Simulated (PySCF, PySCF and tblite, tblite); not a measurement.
# Ge5H10S5: conformers and averaged spectra

Aim: find the conformers of Ge5H10S5 (`[S]1[GeH2][S][GeH2][S][GeH2][S][GeH2][S][GeH2]1`), weigh them, and average their properties.

Programs: PySCF 2.14.0 with density-fitted response routines of our own, and tblite 0.8.0. All values are computed, except where a source is named. Atoms count from 0 throughout.

### Step 1. The starting structure

20 atoms, charge 0, multiplicity 1; geometry from: UFF geometry.

Bonds of the start (Å): Ge1–H10 1.56, Ge1–H11 1.54, Ge1–S2 2.22, Ge3–H12 1.54, Ge3–H13 1.55, Ge3–S4 2.24, Ge5–H14 1.54, Ge5–H15 1.54, Ge5–S6 2.22, Ge7–H16 1.55, Ge7–H17 1.54, Ge7–S8 2.22, Ge9–H18 1.55, Ge9–H19 1.55, S0–Ge1 2.22, S0–Ge9 2.23, S2–Ge3 2.20, S4–Ge5 2.23, S6–Ge7 2.23, S8–Ge9 2.22.

### Step 2. GFN2-xTB relaxation, conformer 1

The job: settings as JSON, then the geometry in Å.

```
{"job": {"xc": "GFN2-xTB", "basis": "xTB", "kind": "relax"}, "charge": 0, "multiplicity": 1}
S     -0.680700     1.426600     1.684800
Ge     0.918700     2.478700     0.558000
S      1.503100     1.320100    -1.246500
Ge     2.723600    -0.125300    -0.114100
S      1.447700    -1.469100     1.141600
Ge     0.628400    -2.551100    -0.633300
S     -0.950000    -1.346900    -1.630500
Ge    -2.320500    -1.508200     0.118000
S     -3.762800     0.179900     0.142800
Ge    -2.175300     1.730300     0.058400
H      2.154100     2.658200     1.486200
H      0.409300     3.870500     0.141100
H      3.550600    -0.986300    -1.085600
H      3.711600     0.633000     0.812800
H      0.020300    -3.886700    -0.157600
H      1.767000    -2.850400    -1.628700
H     -3.107300    -2.844000     0.016800
H     -1.544000    -1.523900     1.449600
H     -2.810400     3.138000     0.214200
H     -1.488700     1.667400    -1.331300
```

Command:

```
$ OMP_NUM_THREADS=1 python ens_run.py task.json out
```

This one command runs the whole study; its stages follow in the order run.

Log:

```text
step      E/eV     max force
  0    -850.10133    0.569
  1    -850.13064    0.350
  2    -850.16861    0.361
  3    -850.17605    0.333
  4    -850.21305    0.220
  5    -850.22171    0.213
  6    -850.25503    0.303
  7    -850.27416    0.316
  8    -850.28806    0.244
  9    -850.29526    0.160
 10    -850.30139    0.213
 11    -850.30783    0.234
 12    -850.31732    0.255
 13    -850.32872    0.249
 14    -850.33887    0.202
 15    -850.34426    0.137
 16    -850.34671    0.093
 17    -850.34917    0.114
 18    -850.35265    0.163
 19    -850.35680    0.179
 20    -850.36036    0.146
 21    -850.36233    0.079
 22    -850.36316    0.055
 23    -850.36367    0.043
 24    -850.36417    0.050
 25    -850.36467    0.050
 26    -850.36514    0.051
 27    -850.36557    0.050
 28    -850.36593    0.043
 29    -850.36619    0.029
 30    -850.36619    0.029
 31    -850.36627    0.021
 32    -850.36637    0.016
 33    -850.36639    0.016
 34    -850.36646    0.013
 35    -850.36649    0.012
 36    -850.36653    0.018
 37    -850.36659    0.021
 38    -850.36667    0.025
 39    -850.36673    0.024
 40    -850.36677    0.018
 41    -850.36682    0.017
 42    -850.36688    0.028
 43    -850.36697    0.037
 44    -850.36709    0.038
 45    -850.36722    0.032
 46    -850.36734    0.020
 47    -850.36741    0.019
 48    -850.36746    0.016
 49    -850.36750    0.017
 50    -850.36755    0.016
 51    -850.36762    0.026
 52    -850.36769    0.029
 53    -850.36774    0.020
 54    -850.36777    0.010
 55    -850.36778    0.008
 56    -850.36780    0.009
 57    -850.36781    0.012
 58    -850.36784    0.014
 59    -850.36786    0.011
 60    -850.36787    0.008
 61    -850.36788    0.006
 62    -850.36789    0.007
 63    -850.36789    0.008
 64    -850.36790    0.008
 65    -850.36791    0.007
 66    -850.36792    0.007
 67    -850.36793    0.007
 68    -850.36794    0.007
 69    -850.36794    0.004
 70    -850.36794    0.002
```

Run time: 2.9 s. Hardware: 1 thread of Intel Xeon 6975P-C, shared host.

The energy fell by 0.267 eV, and the atoms moved 0.23 Å (root mean square).

GFN2-xTB relaxation, conformer 2:

The job: settings as JSON, then the geometry in Å.

```
{"job": {"xc": "GFN2-xTB", "basis": "xTB", "kind": "relax"}, "charge": 0, "multiplicity": 1}
S     -0.406200     1.558500     1.486900
Ge    -1.337600     1.862600    -0.528000
S     -3.389500     1.026900    -0.644700
Ge    -2.931600    -0.899800     0.342800
S     -2.357900    -2.509900    -1.083600
Ge    -0.170000    -2.108400    -1.017300
S      0.585000    -1.828200     1.059400
Ge     2.548600    -1.006700     0.400700
S      2.307400     0.786000    -0.889400
Ge     1.624600     2.090100     0.789200
H     -0.479400     1.266300    -1.660400
H     -1.408700     3.379200    -0.786300
H     -1.993000    -0.780400     1.577100
H     -4.256700    -1.379800     0.989000
H      0.161900    -0.902200    -1.929400
H      0.567700    -3.325100    -1.615500
H      3.396400    -0.645300     1.642000
H      3.286100    -2.109700    -0.411600
H      1.618200     3.565700     0.303600
H      2.629600     1.971000     1.972600
```

Log:

```text
step      E/eV     max force
  0    -850.04993    1.122
  1    -850.09757    0.769
  2    -850.15461    0.447
  3    -850.16434    0.392
  4    -850.20838    0.271
  5    -850.21670    0.255
  6    -850.25572    0.296
  7    -850.27012    0.313
  8    -850.28408    0.298
  9    -850.29182    0.248
 10    -850.29897    0.218
 11    -850.30728    0.263
 12    -850.31930    0.301
 13    -850.33124    0.269
 14    -850.33903    0.181
 15    -850.34259    0.120
 16    -850.34479    0.110
 17    -850.34777    0.157
 18    -850.35160    0.203
 19    -850.35556    0.183
 20    -850.35837    0.126
 21    -850.35990    0.078
 22    -850.36079    0.062
 23    -850.36147    0.057
 24    -850.36208    0.057
 25    -850.36263    0.052
 26    -850.36311    0.050
 27    -850.36349    0.042
 28    -850.36378    0.040
 29    -850.36378    0.040
 30    -850.36388    0.026
 31    -850.36403    0.021
 32    -850.36407    0.018
 33    -850.36417    0.015
 34    -850.36421    0.017
 35    -850.36428    0.027
 36    -850.36435    0.029
 37    -850.36442    0.021
 38    -850.36446    0.012
 39    -850.36448    0.014
 40    -850.36450    0.016
 41    -850.36453    0.017
 42    -850.36457    0.020
 43    -850.36461    0.020
 44    -850.36465    0.014
 45    -850.36468    0.010
 46    -850.36469    0.008
 47    -850.36470    0.008
 48    -850.36471    0.008
 49    -850.36473    0.009
 50    -850.36475    0.013
 51    -850.36477    0.011
 52    -850.36478    0.010
 53    -850.36478    0.008
 54    -850.36479    0.005
 55    -850.36480    0.008
 56    -850.36481    0.009
 57    -850.36482    0.012
 58    -850.36484    0.011
 59    -850.36485    0.006
 60    -850.36486    0.007
 61    -850.36486    0.010
 62    -850.36487    0.007
 63    -850.36487    0.004
```

Wall time 2.6 s (1 thread of Intel Xeon 6975P-C, shared host).

Relaxing gained 0.315 eV and moved the atoms by 0.21 Å on average (rms).

### Step 3. GFN2-xTB relaxation, conformer 3

The job: settings as JSON, then the geometry in Å.

```
{"job": {"xc": "GFN2-xTB", "basis": "xTB", "kind": "relax"}, "charge": 0, "multiplicity": 1}
S      1.158300    -1.163500    -1.497500
Ge     0.448500    -2.576300     0.059700
S     -0.711300    -1.540100     1.648100
Ge    -2.599700    -1.492400     0.441500
S     -2.351300    -0.462500    -1.494600
Ge    -1.704100     1.457000    -0.583800
S      0.035800     2.223800    -1.752000
Ge     1.215700     2.786200     0.061200
S      1.585800     1.047300     1.408400
Ge     2.607600    -0.155600    -0.148900
H      1.681100    -3.262600     0.720100
H     -0.425100    -3.682200    -0.585800
H     -3.062700    -2.955600     0.198400
H     -3.693300    -0.774900     1.265000
H     -1.361800     1.301200     0.922300
H     -2.861700     2.481400    -0.668800
H      2.571900     3.373500    -0.389400
H      0.432500     3.864600     0.841300
H      3.491100    -1.225600     0.541100
H      3.537400     0.767100    -0.989400
```

Log:

```text
step      E/eV     max force
  0    -850.02550    0.597
  1    -850.05972    0.388
  2    -850.10812    0.330
  3    -850.11804    0.297
  4    -850.16719    0.229
  5    -850.17726    0.238
  6    -850.21877    0.310
  7    -850.23784    0.266
  8    -850.24839    0.180
  9    -850.25405    0.197
 10    -850.25986    0.207
 11    -850.26861    0.233
 12    -850.28051    0.248
 13    -850.29174    0.240
 14    -850.29877    0.149
 15    -850.30194    0.130
 16    -850.30407    0.127
 17    -850.30693    0.130
 18    -850.31070    0.152
 19    -850.31496    0.152
 20    -850.31849    0.122
 21    -850.32086    0.101
 22    -850.32243    0.096
 23    -850.32381    0.100
 24    -850.32525    0.096
 25    -850.32667    0.103
 26    -850.32810    0.114
 27    -850.32958    0.116
 28    -850.33093    0.119
 29    -850.33187    0.086
 30    -850.33237    0.050
 31    -850.33263    0.037
 32    -850.33263    0.037
 33    -850.33274    0.029
 34    -850.33311    0.036
 35    -850.33324    0.042
 36    -850.33368    0.047
 37    -850.33391    0.033
 38    -850.33408    0.025
 39    -850.33421    0.025
 40    -850.33437    0.031
 41    -850.33454    0.028
 42    -850.33474    0.032
 43    -850.33497    0.040
 44    -850.33521    0.035
 45    -850.33542    0.032
 46    -850.33557    0.028
 47    -850.33569    0.028
 48    -850.33581    0.027
 49    -850.33595    0.026
 50    -850.33611    0.031
 51    -850.33630    0.036
 52    -850.33656    0.039
 53    -850.33686    0.038
 54    -850.33711    0.031
 55    -850.33725    0.029
 56    -850.33734    0.029
 57    -850.33744    0.024
 58    -850.33758    0.032
 59    -850.33778    0.035
 60    -850.33797    0.034
 61    -850.33808    0.026
 62    -850.33814    0.016
 63    -850.33819    0.014
 64    -850.33825    0.023
 65    -850.33835    0.030
 66    -850.33846    0.024
 67    -850.33854    0.015
 68    -850.33859    0.013
 69    -850.33862    0.019
 70    -850.33865    0.018
 71    -850.33867    0.009
 72    -850.33868    0.009
 73    -850.33870    0.010
 74    -850.33872    0.013
 75    -850.33875    0.014
 76    -850.33878    0.011
 77    -850.33879    0.005
 78    -850.33880    0.007
 79    -850.33880    0.007
 80    -850.33882    0.010
 81    -850.33885    0.015
 82    -850.33889    0.018
 83    -850.33892    0.012
 84    -850.33894    0.009
 85    -850.33896    0.010
 86    -850.33897    0.011
 87    -850.33899    0.012
 88    -850.33902    0.012
 89    -850.33903    0.007
 90    -850.33904    0.006
 91    -850.33904    0.006
 92    -850.33904    0.006
 93    -850.33905    0.008
 94    -850.33906    0.010
 95    -850.33907    0.009
 96    -850.33907    0.006
 97    -850.33908    0.004
 98    -850.33908    0.007
 99    -850.33908    0.008
100    -850.33909    0.006
101    -850.33910    0.006
102    -850.33910    0.006
103    -850.33911    0.008
104    -850.33912    0.011
105    -850.33914    0.010
106    -850.33915    0.007
107    -850.33915    0.006
108    -850.33916    0.008
109    -850.33918    0.011
110    -850.33920    0.017
111    -850.33923    0.020
112    -850.33926    0.013
113    -850.33928    0.010
114    -850.33929    0.010
115    -850.33931    0.013
116    -850.33934    0.019
117    -850.33939    0.023
118    -850.33944    0.019
119    -850.33947    0.009
120    -850.33948    0.005
121    -850.33948    0.005
122    -850.33949    0.007
123    -850.33950    0.008
124    -850.33951    0.009
125    -850.33952    0.010
126    -850.33953    0.009
127    -850.33955    0.011
128    -850.33958    0.015
129    -850.33961    0.015
130    -850.33965    0.018
131    -850.33968    0.018
132    -850.33972    0.019
133    -850.33978    0.020
134    -850.33984    0.021
135    -850.33988    0.014
136    -850.33989    0.005
137    -850.33989    0.004
```

Run time: 4.9 s. Hardware: 1 thread of Intel Xeon 6975P-C, shared host.

Relaxing gained 0.314 eV and moved the atoms by 0.28 Å on average (rms).

**GFN2-xTB relaxation, conformer 4**

The job: settings as JSON, then the geometry in Å.

```
{"job": {"xc": "GFN2-xTB", "basis": "xTB", "kind": "relax"}, "charge": 0, "multiplicity": 1}
S      0.866100     1.589800     1.501600
Ge     2.751200     1.122000     0.433500
S      3.370200    -0.986100     0.858500
Ge     1.549800    -1.813800    -0.134600
S     -0.060600    -2.031500     1.398300
Ge    -1.633200    -2.377900    -0.149700
S     -1.933500    -0.555300    -1.393500
Ge    -2.629400     0.658500     0.343500
S     -2.234800     2.810400    -0.017000
Ge    -0.059600     2.502300    -0.304300
H      3.861400     2.070500     0.953100
H      2.628000     1.301200    -1.089000
H      1.094100    -0.902600    -1.280600
H      1.885400    -3.223500    -0.701700
H     -2.963100    -2.733300     0.559300
H     -1.202700    -3.553900    -1.047000
H     -4.158100     0.438900     0.523500
H     -1.934600     0.229800     1.654200
H      0.622700     3.872500    -0.576900
H      0.175400     1.592700    -1.534100
```

Log:

```text
step      E/eV     max force
  0    -849.98686    0.735
  1    -850.02124    0.478
  2    -850.06037    0.274
  3    -850.06711    0.231
  4    -850.09224    0.203
  5    -850.09689    0.198
  6    -850.14136    0.266
  7    -850.15170    0.269
  8    -850.16312    0.166
  9    -850.16911    0.181
 10    -850.17620    0.195
 11    -850.18457    0.228
 12    -850.19572    0.251
 13    -850.20530    0.226
 14    -850.21055    0.150
 15    -850.21295    0.084
 16    -850.21511    0.106
 17    -850.21769    0.141
 18    -850.22066    0.165
 19    -850.22390    0.171
 20    -850.22711    0.129
 21    -850.22958    0.101
 22    -850.23094    0.073
 23    -850.23178    0.067
 24    -850.23252    0.059
 25    -850.23321    0.064
 26    -850.23386    0.064
 27    -850.23442    0.059
 28    -850.23488    0.057
 29    -850.23523    0.041
 30    -850.23546    0.032
 31    -850.23546    0.032
 32    -850.23554    0.022
 33    -850.23572    0.024
 34    -850.23577    0.030
 35    -850.23600    0.033
 36    -850.23611    0.024
 37    -850.23619    0.018
 38    -850.23624    0.017
 39    -850.23632    0.025
 40    -850.23642    0.029
 41    -850.23655    0.028
 42    -850.23670    0.029
 43    -850.23686    0.031
 44    -850.23703    0.030
 45    -850.23717    0.026
 46    -850.23729    0.024
 47    -850.23742    0.028
 48    -850.23758    0.030
 49    -850.23778    0.034
 50    -850.23803    0.034
 51    -850.23829    0.035
 52    -850.23857    0.042
 53    -850.23881    0.033
 54    -850.23899    0.028
 55    -850.23911    0.026
 56    -850.23923    0.026
 57    -850.23938    0.037
 58    -850.23959    0.039
 59    -850.23983    0.037
 60    -850.24001    0.028
 61    -850.24010    0.018
 62    -850.24017    0.021
 63    -850.24026    0.030
 64    -850.24039    0.042
 65    -850.24055    0.038
 66    -850.24068    0.021
 67    -850.24073    0.013
 68    -850.24076    0.009
 69    -850.24078    0.012
 70    -850.24080    0.011
 71    -850.24083    0.011
 72    -850.24086    0.017
 73    -850.24091    0.024
 74    -850.24098    0.028
 75    -850.24108    0.027
 76    -850.24120    0.027
 77    -850.24130    0.021
 78    -850.24137    0.019
 79    -850.24141    0.016
 80    -850.24148    0.023
 81    -850.24158    0.033
 82    -850.24171    0.031
 83    -850.24182    0.023
 84    -850.24189    0.017
 85    -850.24195    0.020
 86    -850.24202    0.024
 87    -850.24210    0.026
 88    -850.24216    0.018
 89    -850.24220    0.010
 90    -850.24222    0.012
 91    -850.24225    0.015
 92    -850.24230    0.017
 93    -850.24237    0.023
 94    -850.24244    0.019
 95    -850.24250    0.016
 96    -850.24256    0.018
 97    -850.24265    0.024
 98    -850.24276    0.029
 99    -850.24289    0.028
100    -850.24302    0.027
101    -850.24315    0.030
102    -850.24333    0.040
103    -850.24354    0.039
104    -850.24375    0.041
105    -850.24391    0.030
106    -850.24403    0.029
107    -850.24417    0.036
108    -850.24443    0.043
109    -850.24488    0.063
110    -850.24520    0.056
111    -850.24540    0.034
112    -850.24548    0.021
113    -850.24554    0.020
114    -850.24562    0.021
115    -850.24580    0.022
116    -850.24591    0.024
117    -850.24600    0.016
118    -850.24603    0.015
119    -850.24607    0.014
120    -850.24612    0.023
121    -850.24620    0.024
122    -850.24628    0.020
123    -850.24634    0.014
124    -850.24638    0.012
125    -850.24641    0.016
126    -850.24644    0.023
127    -850.24650    0.022
128    -850.24661    0.022
129    -850.24672    0.021
130    -850.24683    0.025
131    -850.24694    0.033
132    -850.24706    0.032
133    -850.24718    0.027
134    -850.24729    0.026
135    -850.24741    0.032
136    -850.24756    0.044
137    -850.24776    0.038
138    -850.24797    0.033
139    -850.24808    0.021
140    -850.24813    0.016
141    -850.24818    0.019
142    -850.24824    0.018
143    -850.24833    0.023
144    -850.24844    0.025
145    -850.24855    0.020
146    -850.24864    0.020
147    -850.24871    0.014
148    -850.24877    0.018
149    -850.24883    0.014
150    -850.24887    0.015
151    -850.24891    0.014
152    -850.24896    0.019
153    -850.24903    0.025
154    -850.24909    0.022
155    -850.24913    0.011
156    -850.24916    0.012
157    -850.24917    0.011
158    -850.24922    0.014
159    -850.24928    0.017
160    -850.24937    0.019
161    -850.24946    0.021
162    -850.24952    0.017
163    -850.24957    0.016
164    -850.24963    0.023
165    -850.24971    0.026
166    -850.24981    0.027
167    -850.24991    0.028
168    -850.25001    0.022
169    -850.25011    0.022
170    -850.25019    0.029
171    -850.25028    0.025
172    -850.25036    0.019
173    -850.25044    0.022
174    -850.25052    0.021
175    -850.25061    0.022
176    -850.25068    0.017
177    -850.25074    0.016
178    -850.25079    0.016
179    -850.25084    0.013
180    -850.25089    0.012
181    -850.25091    0.016
182    -850.25094    0.014
183    -850.25097    0.012
184    -850.25102    0.012
185    -850.25104    0.014
186    -850.25109    0.015
187    -850.25113    0.017
188    -850.25118    0.016
189    -850.25122    0.012
190    -850.25125    0.014
191    -850.25128    0.015
192    -850.25132    0.020
193    -850.25139    0.029
194    -850.25148    0.034
195    -850.25151    0.030
196    -850.25164    0.032
197    -850.25172    0.022
198    -850.25185    0.017
199    -850.25197    0.025
200    -850.25221    0.041
201    -850.25254    0.056
202    -850.25295    0.058
203    -850.25288    0.055
204    -850.25326    0.064
205    -850.25360    0.032
206    -850.25382    0.032
207    -850.25297    0.185
208    -850.25527    0.047
209    -850.25591    0.050
210    -850.25495    0.200
211    -850.25718    0.044
212    -850.25778    0.046
213    -850.25678    0.177
214    -850.25916    0.046
215    -850.25978    0.048
216    -850.26035    0.152
217    -850.26246    0.061
218    -850.26364    0.060
219    -850.26674    0.116
220    -850.26852    0.076
221    -850.26956    0.083
222    -850.27143    0.082
223    -850.27302    0.076
224    -850.27537    0.091
225    -850.27674    0.088
226    -850.27833    0.101
227    -850.27973    0.101
228    -850.28081    0.101
229    -850.28161    0.071
230    -850.28209    0.047
231    -850.28266    0.049
232    -850.28326    0.075
233    -850.28423    0.087
234    -850.28509    0.073
235    -850.28564    0.043
236    -850.28602    0.049
237    -850.28642    0.057
238    -850.28697    0.062
239    -850.28771    0.069
240    -850.28836    0.053
241    -850.28890    0.043
242    -850.28946    0.053
243    -850.28999    0.055
244    -850.29046    0.045
245    -850.29082    0.044
246    -850.29113    0.045
247    -850.29145    0.048
248    -850.29181    0.053
249    -850.29215    0.055
250    -850.29244    0.036
251    -850.29268    0.038
252    -850.29295    0.042
253    -850.29330    0.047
254    -850.29365    0.050
255    -850.29391    0.033
256    -850.29406    0.023
257    -850.29418    0.023
258    -850.29431    0.027
259    -850.29446    0.034
260    -850.29462    0.034
261    -850.29476    0.025
262    -850.29486    0.024
263    -850.29494    0.022
264    -850.29501    0.020
265    -850.29510    0.029
266    -850.29523    0.039
267    -850.29543    0.040
268    -850.29565    0.042
269    -850.29584    0.034
270    -850.29600    0.031
271    -850.29614    0.028
272    -850.29627    0.031
273    -850.29639    0.033
274    -850.29651    0.024
275    -850.29663    0.032
276    -850.29677    0.030
277    -850.29690    0.028
278    -850.29702    0.024
279    -850.29712    0.022
280    -850.29725    0.024
281    -850.29742    0.040
282    -850.29763    0.045
283    -850.29784    0.034
284    -850.29799    0.024
285    -850.29812    0.026
286    -850.29826    0.032
287    -850.29846    0.041
288    -850.29870    0.041
289    -850.29894    0.033
290    -850.29918    0.033
291    -850.29941    0.034
292    -850.29966    0.034
293    -850.29989    0.031
294    -850.30007    0.031
295    -850.30022    0.036
296    -850.30038    0.039
297    -850.30061    0.038
298    -850.30087    0.043
299    -850.30111    0.041
300    -850.30131    0.034
301    -850.30147    0.029
302    -850.30160    0.032
303    -850.30171    0.027
304    -850.30181    0.027
305    -850.30194    0.029
306    -850.30210    0.028
307    -850.30227    0.031
308    -850.30238    0.024
309    -850.30245    0.017
310    -850.30251    0.018
311    -850.30257    0.024
312    -850.30266    0.025
313    -850.30275    0.025
314    -850.30284    0.021
315    -850.30291    0.016
316    -850.30296    0.021
317    -850.30302    0.022
318    -850.30309    0.018
319    -850.30315    0.017
320    -850.30319    0.016
321    -850.30322    0.016
322    -850.30326    0.017
323    -850.30330    0.021
324    -850.30334    0.016
325    -850.30338    0.013
326    -850.30341    0.011
327    -850.30345    0.018
328    -850.30349    0.020
329    -850.30352    0.012
330    -850.30355    0.011
331    -850.30357    0.013
332    -850.30361    0.021
333    -850.30365    0.023
334    -850.30369    0.021
335    -850.30372    0.015
336    -850.30375    0.012
337    -850.30378    0.013
338    -850.30380    0.016
339    -850.30383    0.017
340    -850.30386    0.012
341    -850.30389    0.014
342    -850.30391    0.011
343    -850.30393    0.012
344    -850.30394    0.008
345    -850.30395    0.006
346    -850.30396    0.008
347    -850.30397    0.011
348    -850.30398    0.013
349    -850.30399    0.011
350    -850.30400    0.008
351    -850.30400    0.007
352    -850.30401    0.006
353    -850.30401    0.005
354    -850.30401    0.004
355    -850.30401    0.003
```

Run time: 13 s. Hardware: 1 thread of Intel Xeon 6975P-C, shared host.

Relaxing gained 0.317 eV and moved the atoms by 1.13 Å on average (rms).

[end of part 1 of 4]
